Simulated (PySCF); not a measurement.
# C6H8F2: runs on many settings, part 2 of 2

PySCF 2.14.0. Atoms count from 0. The steps go on from the part before.

### Step 5. Spin-spin couplings: WP04/3-21G

Job settings and geometry (Å):

```
{"job": {"kind": "j", "xc": "WP04", "basis": "3-21G"}, "charge": 0, "multiplicity": 1}
C      2.493526    -0.341503     0.152055
C      1.217882    -0.063264    -0.008510
C      0.085659    -0.741725    -0.735267
C     -0.864380     0.355651    -0.213336
C     -1.914616    -0.150352     0.752708
F     -2.593719     0.881967     1.315190
F     -2.843969    -0.905300     0.113121
C      0.327132     1.050824     0.476724
H      3.140486     0.295507     0.730945
H      2.940662    -1.216069    -0.288951
H      0.193390    -0.760583    -1.818378
H     -0.145691    -1.750785    -0.394622
H     -1.359257     0.944359    -0.986386
H     -1.496372    -0.758335     1.570655
H      0.242494     1.136922     1.559910
H      0.569175     2.031630     0.071308
```

Level: WP04/3-21G indirect spin-spin coupling, non-relativistic, gas phase.

What it wrote:

```text
coarse grid: 13648 points
cycle   1  E = -439.7095004986  dE =  8.659e-01  |g| = 1.025e+00  |ddm| = 3.983e+00
cycle   2  E = -439.5451384353  dE =  1.644e-01  |g| = 1.452e+00  |ddm| = 1.974e+00
cycle   3  E = -439.8866787491  dE = -3.415e-01  |g| = 1.268e-01  |ddm| = 1.204e+00
cycle   4  E = -439.8903966554  dE = -3.718e-03  |g| = 3.885e-02  |ddm| = 2.084e-01
cycle   5  E = -439.8906664836  dE = -2.698e-04  |g| = 2.125e-02  |ddm| = 7.184e-02
cycle   6  E = -439.8907813748  dE = -1.149e-04  |g| = 4.390e-03  |ddm| = 2.277e-02
cycle   7  E = -439.8907863573  dE = -4.983e-06  |g| = 7.890e-04  |ddm| = 4.733e-03
final grid: 133432 points
cycle   8  E = -439.9745856506  dE = -4.095e-05  |g| = 8.842e-03  |ddm| = 2.657e-02
cycle   9  E = -439.9745737449  dE =  1.191e-05  |g| = 1.215e-02  |ddm| = 2.148e-02
cycle  10  E = -439.9746010719  dE = -2.733e-05  |g| = 9.757e-04  |ddm| = 1.309e-02
cycle  11  E = -439.9746012678  dE = -1.958e-07  |g| = 2.419e-04  |ddm| = 1.074e-03
cycle  12  E = -439.9746012778  dE = -1.007e-08  |g| = 1.486e-04  |ddm| = 3.429e-04
cycle  13  E = -439.9746012837  dE = -5.864e-09  |g| = 1.561e-05  |ddm| = 1.857e-04
cycle  14  E = -439.9746012838  dE = -6.287e-11  |g| = 5.291e-06  |ddm| = 2.811e-05
converged SCF energy = -439.9746012838

Indirect spin-spin couplings (Hz)
  i      j    bonds     total        FC       PSO       DSO        SD
  0 C    1 C    1     62.091    68.901    -7.013     0.203         -
  0 C    2 C    2     -3.024    -2.707    -0.270    -0.047         -
  0 C    3 C    3      4.746     4.823     0.000    -0.078         -
  0 C    4 C    4      0.371     0.382     0.023    -0.033         -
  0 C    5 F    5      0.237     0.315     0.131    -0.197    -0.011
  0 C    6 F    5      0.246     0.323     0.131    -0.198    -0.011
  0 C    7 C    2     -3.019    -2.702    -0.269    -0.047         -
  0 C    8 H    1    126.065   124.791     0.565     0.710         -
  0 C    9 H    1    126.059   124.786     0.564     0.709         -
  0 C   10 H    3      5.785     6.055    -0.070    -0.199         -
  0 C   11 H    3      5.417     5.676    -0.094    -0.165         -
  0 C   12 H    4      0.278     0.481     0.157    -0.359         -
  0 C   14 H    3      5.443     5.701    -0.094    -0.164         -
  0 C   15 H    3      5.767     6.037    -0.072    -0.198         -
  1 C    2 C    1     34.282    34.127    -0.117     0.273         -
  1 C    3 C    2     -5.701    -5.670    -0.134     0.104         -
  1 C    4 C    3      1.513     1.490     0.002     0.020         -
  1 C    5 F    4     -0.375    -0.458     0.307    -0.173    -0.050
  1 C    6 F    4     -0.354    -0.437     0.305    -0.174    -0.049
  1 C    7 C    1     34.249    34.092    -0.116     0.273         -
  1 C    8 H    2     -8.191    -6.377    -1.424    -0.390         -
  1 C    9 H    2     -8.190    -6.378    -1.421    -0.391         -
  1 C   10 H    2     -9.248    -9.377     0.190    -0.060         -
  1 C   11 H    2     -8.970    -9.092     0.166    -0.044         -
  1 C   12 H    3      3.377     3.629     0.008    -0.260         -
  1 C   14 H    2     -8.987    -9.111     0.166    -0.043         -
  1 C   15 H    2     -9.218    -9.347     0.190    -0.062         -
  2 C    3 C    1     29.537    28.586     0.671     0.280         -
  2 C    4 C    2     -0.447    -0.446    -0.079     0.078         -
  2 C    5 F    3      5.048     5.238    -0.632    -0.263     0.704
  2 C    6 F    3     -0.204    -0.363     0.088     0.084    -0.013
  2 C    7 C    2     -2.081    -2.024    -0.109     0.052         -
  2 C    8 H    3      8.826     9.210     0.057    -0.441         -
  2 C    9 H    3      5.927     5.998    -0.059    -0.012         -
  2 C   10 H    1    117.139   115.373     0.772     0.995         -
  2 C   11 H    1    115.568   113.740     0.781     1.047         -
  2 C   12 H    2     -3.870    -4.035     0.226    -0.061         -
  2 C   13 H    3      0.823     0.692    -0.039     0.170         -
  2 C   14 H    3      3.430     3.687     0.080    -0.337         -
  2 C   15 H    3      2.818     3.053     0.080    -0.315         -
  3 C    4 C    1     38.230    38.881    -1.021     0.370         -
  3 C    5 F    2     17.401    17.611    -1.344     0.154     0.980
  3 C    6 F    2     17.336    17.500    -1.324     0.152     1.008
  3 C    7 C    1     29.482    28.530     0.671     0.281         -
  3 C    8 H    4     -0.660    -0.501     0.121    -0.280         -
  3 C    9 H    4     -0.656    -0.497     0.121    -0.281         -
  3 C   10 H    2     -4.187    -4.396     0.228    -0.019         -
  3 C   11 H    2     -4.365    -4.615     0.262    -0.012         -
  3 C   12 H    1    120.554   118.602     0.628     1.324         -
  3 C   13 H    2      4.131     4.161    -0.112     0.081         -
  3 C   14 H    2     -4.373    -4.624     0.261    -0.010         -
  3 C   15 H    2     -4.180    -4.389     0.229    -0.020         -
  4 C    5 F    1   -269.891  -272.466    -8.190     1.339     9.427
  4 C    6 F    1   -269.860  -272.330    -8.263     1.339     9.395
  4 C    7 C    2     -0.452    -0.452    -0.078     0.078         -
  4 C   10 H    3      3.812     3.879     0.128    -0.195         -
  4 C   11 H    3      5.055     4.763    -0.091     0.384         -
  4 C   12 H    2     -6.591    -6.739    -0.071     0.218         -
  4 C   13 H    1    143.371   142.146    -0.374     1.599         -
  4 C   14 H    3      5.102     4.806    -0.092     0.389         -
  4 C   15 H    3      3.798     3.865     0.127    -0.195         -
  5 F    6 F    2    231.648    43.069   112.158    -0.061    76.481
  5 F    7 C    3     -0.168    -0.321     0.077     0.087    -0.011
  5 F    9 H    6     -0.240     0.036     0.531    -0.808     0.001
  5 F   10 H    4      0.752     1.216     0.715    -1.242     0.063
  5 F   11 H    4     -1.744    -1.120     0.428    -1.054     0.002
  5 F   12 H    3      3.117     2.793     0.456     0.273    -0.406
  5 F   13 H    2     47.924    50.601     1.013    -0.344    -3.345
  5 F   14 H    4      1.784     0.337     0.767     0.849    -0.170
  6 F    7 C    3      4.992     5.202    -0.646    -0.263     0.698
  6 F    8 H    6     -0.242     0.032     0.531    -0.807     0.002
  6 F   11 H    4      1.766     0.334     0.768     0.831    -0.167
  6 F   12 H    3      3.075     2.741     0.466     0.271    -0.404
  6 F   13 H    2     47.922    50.612     0.999    -0.349    -3.339
  6 F   14 H    4     -1.739    -1.110     0.422    -1.054     0.002
  6 F   15 H    4      0.760     1.234     0.710    -1.243     0.059
  7 C    8 H    3      5.955     6.024    -0.059    -0.010         -
  7 C    9 H    3      8.830     9.214     0.058    -0.441         -
  7 C   10 H    3      2.798     3.032     0.079    -0.313         -
  7 C   11 H    3      3.465     3.723     0.081    -0.338         -
  7 C   12 H    2     -3.879    -4.044     0.226    -0.061         -
  7 C   13 H    3      0.833     0.700    -0.040     0.172         -
  7 C   14 H    1    115.603   113.774     0.780     1.049         -
  7 C   15 H    1    117.140   115.374     0.771     0.996         -
  8 H    9 H    2     -6.990    -5.156     1.553    -3.388         -
  8 H   10 H    4     -4.617    -3.541     0.486    -1.562         -
  8 H   11 H    4     -4.392    -3.345     0.468    -1.515         -
  8 H   12 H    5     -0.565     0.127     0.506    -1.198         -
  8 H   13 H    6     -0.180    -0.014     0.145    -0.311         -
  8 H   14 H    4     -2.924    -2.902    -0.169     0.147         -
  8 H   15 H    4     -3.233    -3.105    -0.101    -0.027         -
  9 H   10 H    4     -3.248    -3.115    -0.098    -0.035         -
  9 H   11 H    4     -2.914    -2.888    -0.166     0.140         -
  9 H   12 H    5     -0.566     0.127     0.507    -1.199         -
  9 H   13 H    6     -0.182    -0.014     0.146    -0.313         -
  9 H   14 H    4     -4.402    -3.356     0.467    -1.513         -
  9 H   15 H    4     -4.607    -3.531     0.486    -1.563         -
 10 H   11 H    2    -18.908   -18.065     1.037    -1.881         -
 10 H   12 H    3      7.713     7.417    -0.205     0.501         -
 10 H   13 H    4     -0.991    -0.264     0.663    -1.391         -
 10 H   14 H    4     -4.664    -3.381     0.933    -2.215         -
 10 H   15 H    4     -1.540    -0.973     0.320    -0.886         -
 11 H   12 H    3      2.762     3.825     0.816    -1.879         -
 11 H   13 H    4      0.812    -0.232    -0.667     1.711         -
 11 H   14 H    4     -0.707    -0.054     0.413    -1.066         -
 11 H   15 H    4     -4.650    -3.367     0.933    -2.215         -
 12 H   13 H    3      5.286     6.861     1.022    -2.596         -
 12 H   14 H    3      2.781     3.845     0.817    -1.882         -
 12 H   15 H    3      7.707     7.414    -0.203     0.496         -
 13 H   14 H    4      0.821    -0.239    -0.677     1.737         -
 13 H   15 H    4     -0.992    -0.265     0.662    -1.389         -
 14 H   15 H    2    -18.891   -18.050     1.036    -1.877         -
```

Wall time 19 s (1 thread of Intel Xeon Platinum 8259CL at 2.50GHz, shared host); peak memory 0.59 GiB.

The basis is not made for couplings: without tight functions at the nuclei these values are rough.

This run: J(C4,F5) -269.9 Hz, J(F5,F6) 231.6 Hz, J(C4,H13) 143.4 Hz (means over like pairs).

### Step 6. Side by side: spin-spin couplings

Couplings (Hz), each a mean over the pairs like the one named, with basis size and wall time:

```csv
run,C4–F5,F5–F6,C4–H13,C0–H8,C3–H12,C2–H10,C2–H11,functions,time
LDA/6-31++G**,-256.9,245.5,168.3,147.1,135.6,134.7,132.6,192,42 s
WP04/3-21G,-269.9,231.6,143.4,126.1,120.6,117.1,115.6,88,19 s
```

### Step 7. Outcome

What follows sums up all 2 parts.

| quantity | value |
| --- | --- |
| 13C shifts against TMS (HSE06/6-31G, means over atoms taken as alike) | 140.5, 123.4, 108.7, 34.4, 32.3 ppm |
| 1H shifts against TMS (HSE06/6-31G, means over atoms taken as alike) | 6.25, 5.45, 3.13, 2.78, 2.54 ppm |
| 19F shifts against CFCl3 (HSE06/6-31G, means over atoms taken as alike) | -150.5 ppm |
| largest coupling of the table (LDA/6-31++G**) | 1J(C,F) C4–F5, -256.9 Hz |
| range of J(C4,F5), mean over like pairs | -269.9 to -256.9 Hz |
| property runs in this session | 4, of which 0 failed and 1 gave unsound results |

What this shows: Single values in the summary come from the first run of each kind that ended normally (HSE06/6-31G; LDA/6-31++G**), which need not be the best level. At HSE06/6-31G: Shielding is most anisotropic at C1 (span 202 ppm, paramagnetic term -194 ppm). In the run at LDA/6-31++G**, the largest coupling of the table is C4–F5 (mean over like pairs), -256.9 Hz, of which the Fermi-contact term gives -257.2 Hz. Couplings across rotatable bonds belong to this one conformer; where others are populated, the observed values are averages. Density functionals describe couplings to fluorine poorly, F–F couplings above all, so those rows are rough. The coupling C4–F5, as a mean over pairs of its kind, runs from -269.9 Hz (WP04/3-21G) to -256.9 Hz (LDA/6-31++G**). Couplings from bases without tight functions are rough.
